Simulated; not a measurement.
# Ga3Mo: a trial structure relaxed

Aim: relax Ga3Mo from this start, A15 type (Pm-3n, No. 223), and see where it ends.

Program: an electronic-structure code. Level of theory: DFT PBE, scalar-relativistic, plane waves, PAW. These are calculated values, not measurements.

1 further run of the same task is left out (it didn't finish).

**1. The starting structure**

It takes space group Pm-3n (No. 223, cubic). The conventional cell has a = 5.190 Å, b = 5.190 Å, c = 5.190 Å, α = 90.00°, β = 90.00°, γ = 90.00°. Ga (site symmetry -4m2) is surrounded by 2 Ga at 2.60 Å and 4 Mo at 2.90 Å. Around Mo (site symmetry m-3) lie 12 Ga at 2.90 Å.

Coordinates:

```xyz
8
Lattice="5.1901 0.0000 0.0000 0.0000 5.1901 0.0000 0.0000 0.0000 5.1901" Properties=species:S:1:pos:R:3 pbc="T T T"
Ga    0.0000    2.5951    1.2975
Ga    0.0000    2.5951    3.8926
Ga    1.2975    0.0000    2.5951
Ga    3.8926    0.0000    2.5951
Ga    2.5951    3.8926    0.0000
Ga    2.5951    1.2975    0.0000
Mo    0.0000    0.0000    0.0000
Mo    2.5951    2.5951    2.5951
```

This is candidate A: A15 type (Pm-3n, No. 223).

**2. Quick check of gap, pressure and forces (candidate A)**

input.yaml reads:

```yaml
crystal:
  lattice:
    - [5.1901191147, 0.0, 0.0]
    - [0.0, 5.1901191147, 0.0]
    - [0.0, 0.0, 5.1901191147]
  atoms:
    - { symbol: Ga, position: [0.0, 0.5, 0.25] }
    - { symbol: Ga, position: [0.0, 0.5, 0.75] }
    - { symbol: Ga, position: [0.25, 0.0, 0.5] }
    - { symbol: Ga, position: [0.75, 0.0, 0.5] }
    - { symbol: Ga, position: [0.5, 0.75, 0.0] }
    - { symbol: Ga, position: [0.5, 0.25, 0.0] }
    - { symbol: Mo, position: [0.0, 0.0, 0.0] }
    - { symbol: Mo, position: [0.5, 0.5, 0.5] }
basis:
  ecutwfc: 420
kpoints:
  mp_grid: { grid: [4, 4, 4] }
hamiltonian:
  xc: pbe
scf:
  occupations: { method: gaussian, width: 0.1 }
  lower_state_search: "off"
output:
  forces: true
  stress: true
  eigenvalues: true
```

Command:

```bash
$ dft run input.yaml --threads 1 --pin off --max-ram 2560MiB --backend cpu --events-out ev --progress --plain --runs-dir out
```

Output, cut to the lines that bear on the results:

```text
[...]
SCF converged after 7 iterations
Free energy (F): -32608.389111 eV
[...]
E sigma→0 (E₀):  -32608.338094 eV
Entropy (-TS):   -0.102034 eV (-12.754 meV/atom)
Fermi energy:    12.368581 eV
[...]
--- Forces (eV/Å), atoms counted from 1 ---
  atom   1  Ga    -0.00000000     0.00000000     0.00000000
  atom   2  Ga    -0.00000000     0.00000000     0.00000000
  atom   3  Ga    -0.00000000     0.00000000     0.00000000
  atom   4  Ga     0.00000000    -0.00000000     0.00000000
  atom   5  Ga    -0.00000000     0.00000000     0.00000000
  atom   6  Ga     0.00000000     0.00000000     0.00000000
  atom   7  Mo     0.00000000    -0.00000000    -0.00000000
  atom   8  Mo     0.00000000     0.00000000     0.00000000
[...]
--- Stress (GPa, compression-positive) ---
       -8.123777      -0.000000       0.000000
       -0.000000      -8.123777       0.000000
        0.000000      -0.000000      -8.123777
  P = ⅓ Tr σ = -8.1238 GPa (-81.238 kbar)
--- Band table (eV; the first three rows and the last of 10) ---
[...]
```

Run time: 4.1 s. Hardware: 1 thread of Intel Xeon Platinum 8375C at 2.90GHz (Ice Lake), shared host; peak memory 0.47 GiB.

The probe gives pressure -8.1 GPa, largest force 0.00 eV/Å, gap on this mesh none (metal). With stress or forces this large, a rough relaxation on a coarse mesh goes ahead of the careful one.

(Part 1 of 4 ends here.)
